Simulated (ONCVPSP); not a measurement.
**Ac: variants of one ONCV potential**

Aim: generate and test one potential in full, then change one design choice at a time and see what happens to hardness, ghosts and transferability.

The numbers are computed with ONCVPSP 4.0.1 (PBE, scalar-relativistic, spin-unpolarised reference atom).

7 further runs of the same task are left out: 3 that didn't finish, 4 set aside as unsound or not needed.

## (1) The atom and the settings

Typed settings, in words:

```json
{
  "element": "actinium (Ac, Z = 89)",
  "type": "optimised norm-conserving Vanderbilt (ONCV)",
  "frozen core": "[Xe] 4f14 5d10",
  "valence charge": "11",
  "reference configuration": "6s2 6p6 6d2 7s1",
  "partial waves": "6s+7s: rc 2.65 bohr, ncon 4, nbas 8, qcut 4.8 1/bohr, 3 projectors, debl 0.4 Ha; 6p: rc 2.45 bohr, ncon 4, nbas 7, qcut 5.2 1/bohr, 1 projector; 6d: rc 4.00 bohr, ncon 4, nbas 9, qcut 4.5 1/bohr, 2 projectors, debl 2.4 Ha; f scattering state at 0.21 Ha: rc 4.00 bohr, ncon 4, nbas 7, qcut 2.9 1/bohr, 2 projectors, debl 2.8 Ha",
  "local potential": "polynomial inside 2.20 bohr (lpopt 5, dvloc0 1 Ha)",
  "core correction": "Teter function, fcfact 6, rcfact 1.25"
}
```

An earlier all-electron run gives the scale for the radii.

All-electron outer shells of the reference configuration (PBE, scalar-relativistic, ld1.x):

| shell | level (eV) | outermost node (bohr) | outermost maximum (bohr) |
| --- | --- | --- | --- |
| 5d | -79.30 | 0.45 | 0.86 |
| 6s | -39.77 | 0.84 | 1.47 |
| 6p | -19.40 | 0.95 | 1.75 |
| 7s | -3.64 | 1.91 | 3.81 |
| 6d | -1.84 | 1.17 | 2.68 |
| 7p | -1.06 | 2.42 | 5.47 |

## (2) The first potential

Ac.dat

```
# ATOM AND REFERENCE CONFIGURATION
# atsym  z   nc   nv     iexc    psfile
  Ac 89.00   13    4        4      upf
#
#   n    l    f
    1    0    2.00
    2    0    2.00
    2    1    6.00
    3    0    2.00
    3    1    6.00
    3    2   10.00
    4    0    2.00
    4    1    6.00
    4    2   10.00
    4    3   14.00
    5    0    2.00
    5    1    6.00
    5    2   10.00
    6    0    2.00
    6    1    6.00
    6    2    2.00
    7    0    1.00
#
# PSEUDOPOTENTIAL AND OPTIMIZATION
# lmax
    3
#
#   l,   rc,      ep,       ncon, nbas, qcut
    0    2.65    0.00    4    8    4.80
    1    2.45    0.00    4    7    5.20
    2    4.00    0.00    4    9    4.50
    3    4.00    0.21    4    7    2.90
#
# LOCAL POTENTIAL
# lloc, lpopt,  rc(5),   dvloc0
    4    5    2.20    1.00
#
# VANDERBILT-KLEINMAN-BYLANDER PROJECTORs
# l, nproj, debl
    0    3    0.40
    1    1    1.50
    2    2    2.40
    3    2    2.80
#
# MODEL CORE CHARGE
# icmod, fcfact, rcfact
    3    6.00    1.25
#
# LOG DERIVATIVE ANALYSIS
# epsh1, epsh2, depsh
   -3.00    5.00    0.02
#
# OUTPUT GRID
# rlmax, drl
    6.00    0.01
#
# TEST CONFIGURATIONS
# ncnf
    4
# nvcnf
#   n    l    f
    4
    6    0    2.00
    6    1    6.00
    6    2    1.00
    7    0    2.00
#
    4
    6    0    2.00
    6    1    6.00
    6    2    1.00
    7    0    1.00
#
    4
    6    0    2.00
    6    1    6.00
    6    2    1.00
    7    0    0.00
#
    4
    6    0    1.00
    6    1    6.00
    6    2    1.00
    7    0    2.00
#
```

On the command line:

```sh
$ oncvpsp.x < Ac.dat > Ac.out
```

The output, Ac.out (without the consistency checks and plot data):

```text
ONCVPSP  (Optimized Norm-Conservinng Vanderbilt PSeudopotential)
scalar-relativistic version 4.0.1

#   n    l    f        energy (Ha)
    1    0    2.00    -3.9367308E+03
    2    0    2.00    -7.2671617E+02
    2    1    6.00    -6.0993248E+02
    3    0    2.00    -1.8119668E+02
    3    1    6.00    -1.4850812E+02
    3    2   10.00    -1.1878058E+02
    4    0    2.00    -4.5001173E+01
    4    1    6.00    -3.4315067E+01
    4    2   10.00    -2.3094191E+01
    4    3   14.00    -1.1022608E+01
    5    0    2.00    -9.6271230E+00
    5    1    6.00    -6.4059781E+00
    5    2   10.00    -2.9142644E+00
    6    0    2.00    -1.4614472E+00
    6    1    6.00    -7.1284401E-01
    6    2    2.00    -6.7686978E-02
    7    0    1.00    -1.3379404E-01

Reference configufation results
  iterations    24
  all-electron total energy (Ha)   -2.57038125D+04

Begin loop to  construct optimized pseudo wave functions
and semi-local pseudopoentials for all angular momenta

   Wellstate for l =  0  n =  8
     eigenvalue =   0.2662
     asymptotic potential =   0.7662
     half-point radius =  8.2497

Calculating optimized projector #   1

 for l=   0

    Fraction of norm inside rc  0.964374
    Optimizing pswf for qcut=   4.80 a_B^-1,  ecut=  11.53 Ha
    Residual kinetic energy error=  1.28D-06 Ha

    Energy error per electron        Cutoff
         Ha          eV             Ha
         0.01000     0.27211        5.53
         0.00100     0.02721        7.70
         0.00010     0.00272        9.17
         0.00001     0.00027       10.71

Calculating optimized projector #   2

 for l=   0

    Fraction of norm inside rc  0.085837
    Optimizing pswf for qcut=   4.80 a_B^-1,  ecut=  11.53 Ha
    Residual kinetic energy error=  2.40D-06 Ha

    Energy error per electron        Cutoff
         Ha          eV             Ha
         0.01000     0.27211        4.22
         0.00100     0.02721        7.20
         0.00010     0.00272        9.10
         0.00001     0.00027       10.90

Calculating optimized projector #   3

 for l=   0

    Fraction of norm inside rc  0.096165
    Optimizing pswf for qcut=   4.80 a_B^-1,  ecut=  11.53 Ha
    Residual kinetic energy error=  4.41D-06 Ha

    Energy error per electron        Cutoff
         Ha          eV             Ha
         0.01000     0.27211        4.90
         0.00100     0.02721        7.72
         0.00010     0.00272        9.55
         0.00001     0.00027       11.30

Calculating optimized projector #   1

 for l=   1

    Fraction of norm inside rc  0.783688
    Optimizing pswf for qcut=   5.21 a_B^-1,  ecut=  13.56 Ha
    Residual kinetic energy error=  6.23D-06 Ha

    Energy error per electron        Cutoff
         Ha          eV             Ha
         0.01000     0.27211        6.51
         0.00100     0.02721        9.54
         0.00010     0.00272       11.44
         0.00001     0.00027       13.86

   Wellstate for l =  2  n = 10
     eigenvalue =   2.3323
     asymptotic potential =   2.8323
     half-point radius =  6.9777

Calculating optimized projector #   1

 for l=   2

    Fraction of norm inside rc  0.649433
    Optimizing pswf for qcut=   4.49 a_B^-1,  ecut=  10.10 Ha
    Residual kinetic energy error=  3.35D-10 Ha

    Energy error per electron        Cutoff
         Ha          eV             Ha
         0.01000     0.27211        2.70
         0.00100     0.02721        4.00
         0.00010     0.00272        5.18
         0.00001     0.00027        6.29

Calculating optimized projector #   2

 for l=   2

    Fraction of norm inside rc  0.194068
    Optimizing pswf for qcut=   4.49 a_B^-1,  ecut=  10.10 Ha
    Residual kinetic energy error=  1.05D-06 Ha

    Energy error per electron        Cutoff
         Ha          eV             Ha
         0.01000     0.27211        4.29
         0.00100     0.02721        5.98
         0.00010     0.00272        7.02
         0.00001     0.00027        8.03

   Wellstate for l =  3  n =  6
     eigenvalue =   0.2100
     asymptotic potential =   0.7100
     half-point radius =  9.4477

   Wellstate for l =  3  n = 10
     eigenvalue =   3.0100
     asymptotic potential =   3.5100
     half-point radius =  6.8673

Calculating optimized projector #   1

 for l=   3

    Fraction of norm inside rc  0.144712
    Optimizing pswf for qcut=   2.90 a_B^-1,  ecut=   4.19 Ha
    Residual kinetic energy error=  7.19D-03 Ha

    Energy error per electron        Cutoff
         Ha          eV             Ha
         0.01000     0.27211        3.99
         0.00100     0.02721       10.60
         0.00010     0.00272       13.80
         0.00001     0.00027       20.06

Calculating optimized projector #   2

 for l=   3

    Fraction of norm inside rc  0.214832
    Optimizing pswf for qcut=   2.90 a_B^-1,  ecut=   4.19 Ha
    Residual kinetic energy error=  5.17D-02 Ha

    Energy error per electron        Cutoff
         Ha          eV             Ha
         0.01000     0.27211        5.40
         0.00100     0.02721       15.14
         0.00010     0.00272       17.58
         0.00001     0.00027       26.08

Construct Vanderbilt / Kleinmman-Bylander projectors

B matrix Hermiticity error, ll=   0
   1   2    1.0661E-04
   1   3   -1.3920E-04
   2   3    1.1823E-05

  Orthonormal projector coefficients  4.8566E+00  5.1001E-01 -1.7399E-01

B matrix Hermiticity error, ll=   2
   1   2   -7.2543E-05

  Orthonormal projector coefficients  1.4373E+00  2.5277E-01

B matrix Hermiticity error, ll=   3
   1   2   -7.4925E-05

  Orthonormal projector coefficients -2.6247E+00  1.1426E+00

Model core correction analysis
  based on d2Exc/dn_idn_j

d2excae - all-electron derivatives

   -2.387114D-02   -1.883699D-02   -4.338374D-03   -1.498102D-03
   -1.883695D-02   -2.041867D-02   -8.811520D-03   -3.114565D-03
   -4.338194D-03   -8.811290D-03   -1.632633D-02   -1.692307D-02
   -1.497737D-03   -3.113298D-03   -1.692017D-02   -2.323284D-02

d2excps - pseudofunction derivatives with no core correction

   -3.824782D-02   -2.342980D-02   -5.434224D-03   -3.012126D-03
   -2.343092D-02   -2.274962D-02   -9.293598D-03   -3.588419D-03
   -5.434208D-03   -9.293363D-03   -1.623747D-02   -1.702343D-02
   -3.012989D-03   -3.587155D-03   -1.702052D-02   -2.340589D-02

rms 2nd derivative error    4.048786E-03

rmatch, rhocmatch    1.4066    2.4322

Teter function model core charge with specified parameters

d2excps - pseudofunction derivatives with core correction

   -2.242141D-02   -1.790860D-02   -4.827532D-03   -1.578486D-03
   -1.790845D-02   -2.006299D-02   -9.049762D-03   -3.159092D-03
   -4.827372D-03   -9.049552D-03   -1.624049D-02   -1.696823D-02
   -1.578122D-03   -3.157805D-03   -1.696532D-02   -2.325948D-02

rms 2nd derivative error    5.346367E-04

Pseudoatom total energy  -29.861169

Diagnostic tests using Vanderbilt-Kleinman-Bylander pseudopotentials
  1 or more projectors used as specified by nproj input data

   l    rcore       rmatch      e in        delta e   norm test  slope test

   0   2.6519778   2.7324976  -1.4614472   0.0000002   1.0001291   1.0001222
   0   2.6519778   2.7324976  -0.1337940   0.0000008   1.0000213   1.0000179
   0   2.6519778   2.7324976   0.2662060   0.0000055   1.0001423   1.0001423

   1   2.4535569   2.5280522  -0.7128440  -0.0000019   0.9999976   1.0000042

   2   4.0071035   4.1287678  -0.0676870  -0.0000000   1.0000118   1.0000134
   2   4.0071035   4.1287678   2.3323130   0.0000190   1.0000701   1.0000701

run_diag: lschvkbbe ERROR   1   5   3  60  2.10000003E-01  2.81000003E-01
   3   4.0071035   4.1287678   0.2100000   0.0710000   0.9572621   1.1267080
run_diag: lschvkbbe ERROR   2   7   3  60  3.01000000E+00  3.13749762E+00
   3   4.0071035   4.1287678   3.0100000   0.1274976   0.0010722   0.0014703

 Testing for bound ghosts
   n   l    E NL Schr. Eq   E Basis Diag.   E Cutoff

   1   0       -1.461447       -1.461447     49.97
   2   0       -0.133793       -0.121382     49.97

   2   1       -0.712846       -0.712831     25.78

   3   2       -0.067687       -0.067337     27.59

 Testing for highly-localized positive-energy ghosts
       l    <radius>/rc     E Basis Diag.   E Cutoff

       0        0.904540        5.553832     49.97  WARNING - GHOST(+)

       3        0.586196        0.196158     18.12  WARNING - GHOST(+)

       3        0.926657        2.901957     18.12  WARNING - GHOST(+)

Test configuration 0

   n   l     f        eae           eps        diff
   1   0  2.0000-3936.73076921
   2   0  2.0000 -726.71617107
   2   1  6.0000 -609.93247855
   3   0  2.0000 -181.19667910
   3   1  6.0000 -148.50812167
   3   2 10.0000 -118.78057672
   4   0  2.0000  -45.00117294
   4   1  6.0000  -34.31506666
   4   2 10.0000  -23.09419061
   4   3 14.0000  -11.02260776
   5   0  2.0000   -9.62712304
   5   1  6.0000   -6.40597809
   5   2 10.0000   -2.91426439
   6   0  2.0000   -1.46144716   -1.46144694    2.25D-07
   6   1  6.0000   -0.71284401   -0.71284595   -1.94D-06
   6   2  2.0000   -0.06768698   -0.06768700   -2.40D-08
   7   0  1.0000   -0.13379404   -0.13379321    8.34D-07

    Total energies and differences
      AE_ref= -2.57038125D+04  AE_tst= -2.57038125D+04  dif=  0.00D+00
      PS_ref= -2.98611692D+01  PS_tst= -2.98611692D+01  dif=  1.07D-14
      PSP excitation error= -1.07D-14

Test configuration 1

   n   l     f        eae           eps        diff
   1   0  2.0000-3936.75964276
   2   0  2.0000 -726.74668647
   2   1  6.0000 -609.96296862
   3   0  2.0000 -181.22699204
   3   1  6.0000 -148.53842503
   3   2 10.0000 -118.81100840
   4   0  2.0000  -45.03128508
   4   1  6.0000  -34.34518221
   4   2 10.0000  -23.12434158
   4   3 14.0000  -11.05274549
   5   0  2.0000   -9.65715540
   5   1  6.0000   -6.43603385
   5   2 10.0000   -2.94468589
   6   0  2.0000   -1.49158693   -1.48992129    1.67D-03
   6   1  6.0000   -0.73944880   -0.73944586    2.94D-06
   6   2  1.0000   -0.08277037   -0.08311457   -3.44D-04
   7   0  2.0000   -0.14497874   -0.14481041    1.68D-04

    Total energies and differences
      AE_ref= -2.57038125D+04  AE_tst= -2.57038766D+04  dif= -6.41D-02
      PS_ref= -2.98611692D+01  PS_tst= -2.99251878D+01  dif= -6.40D-02
      PSP excitation error= -1.14D-04

Test configuration 2

   n   l     f        eae           eps        diff
   1   0  2.0000-3936.97444227
   2   0  2.0000 -726.96091656
   2   1  6.0000 -610.17719622
   3   0  2.0000 -181.44124361
   3   1  6.0000 -148.75267554
   3   2 10.0000 -119.02522792
   4   0  2.0000  -45.24551349
   4   1  6.0000  -34.55939204
   4   2 10.0000  -23.33852785
   4   3 14.0000  -11.26693063
   5   0  2.0000   -9.87109469
   5   1  6.0000   -6.64983989
   5   2 10.0000   -3.15813610
   6   0  2.0000   -1.70407783   -1.70314220    9.36D-04
   6   1  6.0000   -0.95085297   -0.95078435    6.86D-05
   6   2  1.0000   -0.27369279   -0.27391791   -2.25D-04
   7   0  1.0000   -0.31870128   -0.31855421    1.47D-04

    Total energies and differences
      AE_ref= -2.57038125D+04  AE_tst= -2.57036466D+04  dif=  1.66D-01
      PS_ref= -2.98611692D+01  PS_tst= -2.96952483D+01  dif=  1.66D-01
      PSP excitation error= -1.92D-05

Test configuration 3

   n   l     f        eae           eps        diff
   1   0  2.0000-3937.22573634
   2   0  2.0000 -727.21147405
   2   1  6.0000 -610.42774363
   3   0  2.0000 -181.69177052
   3   1  6.0000 -149.00319744
   3   2 10.0000 -119.27572272
   4   0  2.0000  -45.49592035
   4   1  6.0000  -34.80975974
   4   2 10.0000  -23.58885545
   4   3 14.0000  -11.51725124
   5   0  2.0000  -10.12084807
   5   1  6.0000   -6.89931924
   5   2 10.0000   -3.40697541
   6   0  2.0000   -1.95050922   -1.95065799   -1.49D-04
   6   1  6.0000   -1.19388860   -1.19374101    1.48D-04
   6   2  1.0000   -0.49092224   -0.49094383   -2.16D-05

    Total energies and differences
      AE_ref= -2.57038125D+04  AE_tst= -2.57032332D+04  dif=  5.79D-01
      PS_ref= -2.98611692D+01  PS_tst= -2.92818315D+01  dif=  5.79D-01
      PSP excitation error= -1.23D-05

Test configuration 4

   n   l     f        eae           eps        diff
   1   0  2.0000-3937.20381601
   2   0  2.0000 -727.18614182
   2   1  6.0000 -610.40238137
   3   0  2.0000 -181.66567303
   3   1  6.0000 -148.97706146
   3   2 10.0000 -119.24955431
   4   0  2.0000  -45.46860280
   4   1  6.0000  -34.78216248
   4   2 10.0000  -23.56099325
   4   3 14.0000  -11.48927636
   5   0  2.0000  -10.08803324
   5   1  6.0000   -6.86439454
   5   2 10.0000   -3.36551185
   6   0  1.0000   -1.86302397   -1.87475022   -1.17D-02
   6   1  6.0000   -1.08075148   -1.08305509   -2.30D-03
   6   2  1.0000   -0.34593882   -0.34518175    7.57D-04
   7   0  2.0000   -0.36424599   -0.36494319   -6.97D-04

    Total energies and differences
      AE_ref= -2.57038125D+04  AE_tst= -2.57022051D+04  dif=  1.61D+00
      PS_ref= -2.98611692D+01  PS_tst= -2.82480023D+01  dif=  1.61D+00
      PSP excitation error= -5.77D-03
```

Wall time 5.3 s (1 thread of Intel Xeon 6975P-C, shared host).

All-electron and pseudo partial waves u(r) = r·R(r), from the program's wave files:

```
r (bohr)    6d AE   6d PS    6s AE   6s PS
   0.200   0.0754  0.0014   0.1777  0.1171
   0.400   0.0547  0.0110  -0.0957  0.2480
   0.600  -0.1874  0.0349  -0.5224  0.3973
   0.800  -0.2364  0.0760  -0.1043  0.5555
   1.000  -0.1338  0.1334   0.4568  0.7013
   1.200   0.0227  0.2029   0.8156  0.8093
   1.400   0.1768  0.2780   0.9492  0.8605
   1.600   0.3059  0.3516   0.9298  0.8486
   1.800   0.4040  0.4175   0.8292  0.7818
   2.000   0.4729  0.4712   0.6974  0.6781
   2.200   0.5173  0.5107   0.5641  0.5592
   2.400   0.5423  0.5359   0.4440  0.4434
   2.600   0.5528  0.5482   0.3426  0.3426
   2.800   0.5527  0.5500   0.2605  0.2605
   3.000   0.5451  0.5437   0.1960  0.1960
   3.200   0.5323  0.5317   0.1462  0.1462
   3.400   0.5160  0.5158   0.1083  0.1083
   3.600   0.4974  0.4973   0.0799  0.0799
   3.800   0.4774  0.4773   0.0587  0.0587
   4.000   0.4565  0.4565   0.0429  0.0429
   4.200   0.4351  0.4351   0.0313  0.0313
   4.400   0.4137  0.4137   0.0228  0.0228
   4.600   0.3923  0.3923   0.0166  0.0166
   4.800   0.3712  0.3712   0.0120  0.0120
   5.000   0.3505  0.3505   0.0087  0.0087
   5.200   0.3304  0.3304   0.0063  0.0063
```

Densities times 4π (e/bohr³); a dash where the program caps the true core:

```
r (bohr)  pseudo valence  true core  model core
   0.200          0.7458          –       14.01
   0.600           1.263          –       10.06
   1.000           2.127          –       5.067
   1.400           2.422      2.524       1.694
   1.800           1.746     0.2816      0.3313
   2.200          0.8972     0.0314     0.02669
   2.600          0.4122   0.003551   3.748e-05
   3.000          0.2008  0.0004089    0.000284
   3.400          0.1094  4.796e-05   1.119e-05
   3.800         0.06594  5.723e-06   1.354e-05
   4.200         0.04244  7.141e-07   2.513e-06
   4.600         0.02819      1e-07   1.007e-06
   5.000         0.01893          0   5.995e-07
```

## (3) The configuration tests of the same run

The tests as a table, with energies relative to 6s2 6p6 6d2 7s1.

```tsv
valence configuration	charge	ΔE all-electron (eV)	error AE − PS (meV)
6s2 6p6 6d1 7s2	0	-1.745	-3.1
6s2 6p6 6d1 7s1	+1	4.514	-0.5
6s2 6p6 6d1 7s0	+2	15.764	-0.3
6s1 6p6 6d1 7s2	+1	43.739	-157
```

## (4) Logarithmic derivatives

Taken from the files of the generation run. The phase is arctan(r·R′/R) of the radial function R, unwrapped, with energies in Ha. A pole is an energy at which the radial function vanishes at the test radius. The pseudo phase is shifted by a multiple of π to meet the all-electron one at the reference energy. Levels narrower than the energy grid can be missing from the poles. The last column is the largest difference on the grid between −0.5 and +0.5 Ha.

| channel | radius (bohr) | reference (Ha) | poles AE | poles PS | window around the reference with phases within 0.05 rad (Ha) | largest difference near zero (rad) |
| --- | --- | --- | --- | --- | --- | --- |
| s | 2.68 | -0.13 | -1.32, 2.48 | -1.32, 2.47 | below 4.2 | 0.000 |
| p | 2.48 | -0.71 | -0.13, 4.67 | -0.14, 3.46 | below 1.0 | 0.005 |
| d | 4.06 | -0.07 | -2.90, 0.12, 1.61, 3.97 | 0.12, 1.61, 3.80 | -2.9 to 0.6 | 0.003 |
| f | 4.06 | 0.21 | 0.07, 1.09, 2.83 | 2.43, 2.92 | 0.2 to 0.2 | 3.076 |

Phases (rad) along the scan:

```
E (Ha)     f AE     f PS     d AE     d PS
 -2.98    1.461   -1.679    1.457   -1.685
 -2.54    1.452   -1.689   -1.696   -1.696
 -2.10    1.439   -1.701   -1.710   -1.710
 -1.66    1.421   -1.716   -1.732   -1.732
 -1.22    1.395   -1.739   -1.766   -1.766
 -0.78    1.349   -1.775   -1.837   -1.837
 -0.34    1.234   -1.842   -2.153   -2.154
  0.10   -1.736   -2.012   -4.684   -4.684
  0.54   -4.154   -2.866   -5.369   -5.391
  0.98   -4.667   -4.302   -7.601   -7.608
  1.42   -4.867   -4.559   -7.809   -7.811
  1.86   -7.058   -4.649   -7.907   -7.909
  2.30   -7.742   -4.700   -8.083   -8.083
  2.74   -7.839   -4.751  -10.435  -10.458
  3.18   -7.911   -7.902  -10.879  -10.889
  3.62   -8.073   -7.948  -10.958  -10.972
  4.06  -10.546   -8.022  -11.004  -11.035
  4.50  -10.894   -8.241  -11.053  -11.218
  4.94  -10.961  -10.048  -11.155  -13.956
```

## (5) Plane-wave cutoff and ghosts

From the same output: the cutoffs (Ha) at which the residual kinetic energy of the hardest occupied pseudo-wave falls to 1 and 0.1 mHa per electron are 9.5 Ha and 11 Ha.

The program's own ghost test: no bound ghost flagged; GHOST(+) flagged for s at 151.1 eV, f at 5.3 eV, f at 79.0 eV.

Cutoff (Ha) at which the first wave of each channel reaches a given error (Ha per electron):

```
  error     s     p    d     f
1.0e-02   5.5   6.5  2.7   4.0
3.2e-03   6.7   8.3  3.4   6.5
1.0e-03   7.7   9.5  4.0  10.6
3.2e-04   8.5  10.6  4.6  11.9
1.0e-04   9.2  11.4  5.2  13.8
3.2e-05   9.9  12.3  5.7  16.1
1.0e-05  10.7  13.9  6.3  20.1
```

(Continued in part 2 of 3.)
